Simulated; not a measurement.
# CH3NS (thioformamide): CAM-B3LYP/aug-cc-pVDZ

Aim: the electronic atomisation energy of CH3NS (thioformamide) at CAM-B3LYP/aug-cc-pVDZ, from 5 runs. 

The calculation is run with an electronic-structure code.

68 further runs of the same task are left out: 68 set aside as unsound or not needed.

## Step 1: The molecule

CH3NS: 6 atoms, total charge 0, spin state singlet. SMILES: `NC=S`. The coordinates come from a PBE0-D4/def2-TZVP relaxation. This is one conformer, not always the lowest.

Bond lengths: N1–C2 1.334 Å, C2–S3 1.630 Å, N1–H4 1.007 Å, N1–H5 1.005 Å, C2–H6 1.092 Å. Angles: N1–C2–S3 126.0°, N1–C2–H6 112.7°, S3–C2–H6 121.3°, C2–N1–H4 119.2°, C2–N1–H5 121.6°, H4–N1–H5 119.2°.

## Step 2: The energy at CAM-B3LYP/aug-cc-pVDZ

Contents of input.yaml:

```yaml
crystal:
  periodic: [false, false, false]
  atoms:
    - {symbol: N, position_ang: [-0.636300, -0.048520, -0.353380]}
    - {symbol: C, position_ang: [0.513110, 0.141070, 0.297200]}
    - {symbol: S, position_ang: [1.569440, -1.020450, 0.735440]}
    - {symbol: H, position_ang: [-0.905950, -0.983900, -0.612500]}
    - {symbol: H, position_ang: [-1.239950, 0.718840, -0.591650]}
    - {symbol: H, position_ang: [0.699650, 1.192950, 0.524900]}
basis:
  gaussian:
    orbitals: aug-cc-pVDZ
hamiltonian:
  xc: {name: CAM-B3LYP}
accuracy: high
output:
  orbitals: {seedname: orbitals}
```

Command:

```console
$ dft run input.yaml --threads 1 --pin off --max-ram 3480MiB --events-out events.jsonl --progress --plain --runs-dir runs
```

What it wrote:

```text
Warning: RAYON_NUM_THREADS=1 ignored (pool sized by the plan → 1); use --threads N
Functional definition: CAM-B3LYP
  name "CAM-B3LYP"
  parameter alpha = 0.19
  parameter beta = 0.46
  parameter omega = 0.33/bohr
  parameter ac = 0.81
  exchange = (1 - alpha - beta)*b88_x + beta*b88_x_sr(omega) + alpha*exact_x + beta*exact_x_lr(omega)
  correlation = (1 - ac)*vwn5_c + ac*lyp_c
1971 factors; integrals over basis functions are off by at most 3.6e-9 eV
481 factors; integrals over basis functions are off by at most 2.0e-9 eV
mean field evaluation 1: about -13406.2960 eV, gradient 4.6e1 eV
mean field evaluation 2: about -13404.3133 eV, gradient 5.4e1 eV
mean field evaluation 4: about -13410.5544 eV, gradient 1.9e0 eV
mean field evaluation 8: about -13410.5662 eV, gradient 3.1e-2 eV
mean field evaluation 16: about -13410.5662 eV, gradient 8.0e-6 eV
mean field -13410.56624325 eV, -492.8292194312 hartree, gradient 9.8e-8 eV, S^2 0.000000; 0 other end points of the search recorded, 0 dependent functions left out
reference -13410.56626119 eV, -492.8292200905 hartree; 16, 16 occupied and 84, 84 virtual orbitals, 1971 factors
Total energy: -13410.56626119 eV, -492.8292200905 hartree
```

Wall time 6.3 s (1 thread of Arm Neoverse V2, shared host); peak memory 0.33 GiB.

## Step 3: The C atom, same level

Contents of run.yaml:

```yaml
basis:
  gaussian:
    orbitals: aug-cc-pVDZ
crystal:
  periodic: [false, false, false]
  atoms:
    - symbol: C
      position_ang: [0.000000, 0.000000, 0.000000]
magnetization:
  spin_polarized: true
  initial_magnetization: 2
hamiltonian:
  xc: {name: CAM-B3LYP}
accuracy: high
total_charge: 0
```

Run the same way, it converges to -37.83163 Eh (log not shown).

## Step 4: The H atom at the same level

Contents of in.yaml:

```yaml
crystal:
  periodic: [false, false, false]
  atoms:
    - {symbol: H, position_ang: [0.000000, 0.000000, 0.000000]}
basis:
  gaussian: {orbitals: aug-cc-pVDZ}
magnetization: {spin_polarized: true, initial_magnetization: 1}
hamiltonian: {xc: {name: CAM-B3LYP}}
accuracy: high
```

Command:

```console
$ dft run in.yaml --threads 1 --pin off --max-ram 3480MiB --events-out events.jsonl --progress --plain --runs-dir runs
```

What it wrote:

```text
Warning: RAYON_NUM_THREADS=1 ignored (pool sized by the plan → 1); use --threads N
Functional definition: CAM-B3LYP
  name "CAM-B3LYP"
  parameter alpha = 0.19
  parameter beta = 0.46
  parameter omega = 0.33/bohr
  parameter ac = 0.81
  exchange = (1 - alpha - beta)*b88_x + beta*b88_x_sr(omega) + alpha*exact_x + beta*exact_x_lr(omega)
  correlation = (1 - ac)*vwn5_c + ac*lyp_c
42 factors; integrals over basis functions are off by at most 4.4e-8 eV
36 factors; integrals over basis functions are off by at most 8.9e-10 eV
mean field evaluation 1: about -13.5496 eV, gradient 7.6e-1 eV
mean field evaluation 2: about -13.5599 eV, gradient 1.4e-1 eV
mean field evaluation 4: about -13.5598 eV, gradient 1.1e-2 eV
mean field evaluation 8: about -13.5598 eV, gradient 3.2e-8 eV
mean field -13.55983324 eV, -0.4983146805 hartree, gradient 1.4e-9 eV, S^2 0.750000; 0 other end points of the search recorded, 0 dependent functions left out
reference -13.55984700 eV, -0.4983151861 hartree; 1, 0 occupied and 8, 9 virtual orbitals, 42 factors
Total energy: -13.55984700 eV, -0.4983151861 hartree
```

It took 0.2 s on 1 thread of Arm Neoverse V2, shared host.

## Step 5: The N atom

Contents of run.yaml:

```yaml
crystal:
  periodic: [false, false, false]
  atoms:
    - symbol: N
      position_ang: [0.000000, 0.000000, 0.000000]
basis:
  gaussian: {orbitals: aug-cc-pVDZ}
accuracy: high
hamiltonian: {xc: {name: CAM-B3LYP}}
magnetization: {spin_polarized: true, initial_magnetization: 3}
```

Command:

```console
$ dft run run.yaml --threads 1 --pin off --max-ram 3480MiB --events-out events.jsonl --progress --plain --runs-dir runs
```

What it wrote:

```text
Warning: RAYON_NUM_THREADS=1 ignored (pool sized by the plan → 1); use --threads N
Functional definition: CAM-B3LYP
  name "CAM-B3LYP"
  parameter alpha = 0.19
  parameter beta = 0.46
  parameter omega = 0.33/bohr
  parameter ac = 0.81
  exchange = (1 - alpha - beta)*b88_x + beta*b88_x_sr(omega) + alpha*exact_x + beta*exact_x_lr(omega)
  correlation = (1 - ac)*vwn5_c + ac*lyp_c
194 factors; integrals over basis functions are off by at most 2.5e-9 eV
102 factors; integrals over basis functions are off by at most 6.5e-10 eV
mean field evaluation 1: about -1484.8904 eV, gradient 4.7e0 eV
mean field evaluation 2: about -1484.9710 eV, gradient 1.9e0 eV
mean field evaluation 4: about -1484.9893 eV, gradient 1.7e-1 eV
mean field evaluation 8: about -1484.9895 eV, gradient 5.7e-4 eV
mean field evaluation 16: about -1484.9895 eV, gradient 3.5e-9 eV
mean field -1484.98952133 eV, -54.5723583468 hartree, gradient 3.5e-9 eV, S^2 3.753088; 0 other end points of the search recorded, 0 dependent functions left out
reference -1484.98953317 eV, -54.5723587818 hartree; 5, 2 occupied and 18, 21 virtual orbitals, 194 factors
Total energy: -1484.98953317 eV, -54.5723587818 hartree
```

Run time: 0.4 s. Hardware: 1 thread of Arm Neoverse V2, shared host.

## Step 6: The S atom, same level

Contents of job.yaml:

```yaml
crystal:
  periodic: [false, false, false]
  atoms:
    - {symbol: S, position_ang: [0.000000, 0.000000, 0.000000]}
basis:
  gaussian: {orbitals: aug-cc-pVDZ}
accuracy: high
magnetization: {spin_polarized: true, initial_magnetization: 2}
hamiltonian: {xc: {name: CAM-B3LYP}}
```

Command:

```console
$ dft run job.yaml --threads 1 --pin off --max-ram 3480MiB --events-out events.jsonl --progress --plain --runs-dir runs
```

What it wrote:

```text
Warning: RAYON_NUM_THREADS=1 ignored (pool sized by the plan → 1); use --threads N
Functional definition: CAM-B3LYP
  name "CAM-B3LYP"
  parameter alpha = 0.19
  parameter beta = 0.46
  parameter omega = 0.33/bohr
  parameter ac = 0.81
  exchange = (1 - alpha - beta)*b88_x + beta*b88_x_sr(omega) + alpha*exact_x + beta*exact_x_lr(omega)
  correlation = (1 - ac)*vwn5_c + ac*lyp_c
230 factors; integrals over basis functions are off by at most 3.4e-9 eV
110 factors; integrals over basis functions are off by at most 1.1e-9 eV
mean field evaluation 1: about -10833.3989 eV, gradient 2.7e0 eV
mean field evaluation 2: about -10833.4521 eV, gradient 6.7e-1 eV
mean field evaluation 4: about -10833.4525 eV, gradient 6.7e-1 eV
mean field evaluation 8: about -10833.4570 eV, gradient 4.6e-3 eV
mean field evaluation 16: about -10833.4570 eV, gradient 1.7e-8 eV
mean field -10833.45696442 eV, -398.1222002615 hartree, gradient 1.7e-8 eV, S^2 2.003197; 0 other end points of the search recorded, 0 dependent functions left out
reference -10833.45697608 eV, -398.1222006900 hartree; 9, 7 occupied and 18, 20 virtual orbitals, 230 factors
Total energy: -10833.45697608 eV, -398.1222006900 hartree
```

Run time: 0.84 s. Hardware: 1 thread of Arm Neoverse V2, shared host.

## Step 7: What came out

At CAM-B3LYP/aug-cc-pVDZ:

| quantity | value |
| --- | --- |
| molecule: total energy | -492.82922 Eh |
| molecule: HOMO energy | -7.62 eV |
| molecule: LUMO energy | -0.06 eV |
| molecule: HOMO–LUMO gap | 7.56 eV |
| C atom: total energy | -37.83163 Eh |
| C atom: ⟨S²⟩ | 2.003 |
| H atom: total energy | -0.49832 Eh |
| H atom: ⟨S²⟩ | 0.750 |
| N atom: total energy | -54.57236 Eh |
| N atom: ⟨S²⟩ | 3.753 |
| S atom: total energy | -398.12220 Eh |
| S atom: ⟨S²⟩ | 2.003 |
| electronic atomisation energy | 21.989 eV |

**Reading.** Taking the molecule apart into free atoms costs 21.99 eV (507 kcal/mol), before zero-point energy and without spin-orbit coupling.
